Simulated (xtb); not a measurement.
# GFN-FF run of Si2H4F2 (SMILES F[SiH](F)[SiH3])

Wanted: a geometry optimisation of Si2H4F2. 

Program for the calculation: xtb 6.7.1.

5 further runs of the same task are left out: 1 that didn't finish, 4 set aside as unsound or not needed.

## Step 1: The system as given

Si2H4F2: 8 atoms, total charge 0, spin state singlet. As SMILES, `F[SiH](F)[SiH3]`. Geometry: relaxed at PBE0-D4/def2-TZVP. The run starts from this shape.

Bond lengths: F1–Si2 1.593 Å, Si2–F3 1.593 Å, Si2–Si4 2.342 Å, Si2–H5 1.482 Å, Si4–H6 1.486 Å, Si4–H7 1.486 Å, Si4–H8 1.485 Å. Some angles: F1–Si2–F3 107.0°, F1–Si2–Si4 109.5°, F3–Si2–Si4 109.5°, F1–Si2–H5 107.3°, F3–Si2–H5 107.3°, Si4–Si2–H5 115.9°, Si2–Si4–H6 109.0°, Si2–Si4–H7 109.1°, Si2–Si4–H8 110.0°, H6–Si4–H7 109.2°.

## Step 2: A geometry optimisation at GFN-FF

Input file coord:

```
$coord angs
     0.9719000    -1.0464000     1.7295000  F
     1.0618000    -0.3205000     0.3140000  Si
     1.6187000    -1.3925000    -0.7250000  F
    -1.0752000     0.3728000    -0.3469000  Si
     2.0810000     0.7488000     0.4318000  H
    -1.5952000     1.3523000     0.6429000  H
    -0.9832000     1.0253000    -1.6793000  H
    -1.9877000    -0.7968000    -0.4227000  H
$end
```

Command:

```
$ xtb coord --json --gff -o > xtb.out 2> xtb.err
```

What it wrote:

```text
* xtb version 6.7.1
[...]
   *** GEOMETRY OPTIMIZATION CONVERGED AFTER 9 ITERATIONS ***
[...]
         ::                     SUMMARY                     ::
         :::::::::::::::::::::::::::::::::::::::::::::::::::::
         :: total energy              -0.707169854105 Eh    ::
         :: gradient norm              0.000909240111 Eh/a0 ::
         ::.................................................::
         :: bond energy               -0.696652165312 Eh    ::
         :: angle energy               0.015791803821 Eh    ::
         :: torsion energy             0.000000154316 Eh    ::
         :: repulsion energy           0.036969446164 Eh    ::
         :: electrostat energy        -0.060285587032 Eh    ::
         :: dispersion energy         -0.002989557825 Eh    ::
         :: HB energy                  0.000000000000 Eh    ::
         :: XB energy                  0.000000000000 Eh    ::
         :: bonded atm energy         -0.000003948238 Eh    ::
         :: external energy            0.000000000000 Eh    ::
         :: add. restraining           0.000000000000 Eh    ::
         :: total charge              -0.000000000000 e     ::
[...]
molecular dipole:
                 x           y           z       tot (Debye)
 q only:       -1.201       1.349      -0.507       4.769
           -------------------------------------------------
          |                Geometry Summary                 |
[...]
          | TOTAL ENERGY               -0.707169854105 Eh   |
          | GRADIENT NORM               0.000909240111 Eh/α |
           -------------------------------------------------
########################################################################
[WARNING] Runtime exception occurred
-1- gfnff_setup: Could not read topology file.
########################################################################
[...]
```

Standard error:

```text
normal termination of xtb
```

Run time: 0.013 s. Hardware: 1 thread of Arm Neoverse V1, shared host.

Step by step:

| step | energy from the first frame kept (eV) |
| --- | --- |
| 0 | 0.0000 |
| 1 | -0.0732 |
| 2 | -0.1375 |
| 3 | -0.1503 |
| 4 | -0.1524 |
| 5 | -0.1537 |
| 6 | -0.1542 |
| 7 | -0.1545 |
| 8 | -0.1546 |

After the run. Bond lengths: F1–Si2 1.596 Å, Si2–F3 1.596 Å, Si2–Si4 2.345 Å, Si2–H5 1.455 Å, Si4–H6 1.457 Å, Si4–H7 1.457 Å, Si4–H8 1.455 Å. Some angles: F1–Si2–F3 109.0°, F1–Si2–Si4 114.0°, F3–Si2–Si4 114.0°, F1–Si2–H5 100.6°, F3–Si2–H5 100.6°, Si4–Si2–H5 117.2°, Si2–Si4–H6 121.0°, Si2–Si4–H7 121.0°, Si2–Si4–H8 116.3°, H6–Si4–H7 98.6°.

## Step 3: Outcome

Level: GFN-FF.

```
                           quantity         value
     steric energy (arbitrary zero)   -0.70717 Eh
dipole moment (from atomic charges)        4.77 D
                  dispersion energy  -7.85 kJ/mol
```

**Reading.** At the final geometry: Bond lengths: F1–Si2 1.596 Å, Si2–F3 1.596 Å, Si2–Si4 2.345 Å, Si2–H5 1.455 Å, Si4–H6 1.457 Å, Si4–H7 1.457 Å, Si4–H8 1.455 Å. Some angles: F1–Si2–F3 109.0°, F1–Si2–Si4 114.0°, F3–Si2–Si4 114.0°, F1–Si2–H5 100.6°, F3–Si2–H5 100.6°, Si4–Si2–H5 117.2°, Si2–Si4–H6 121.0°, Si2–Si4–H7 121.0°, Si2–Si4–H8 116.3°, H6–Si4–H7 98.6°. The optimisation took 9 steps and changed the energy by -0.155 eV.
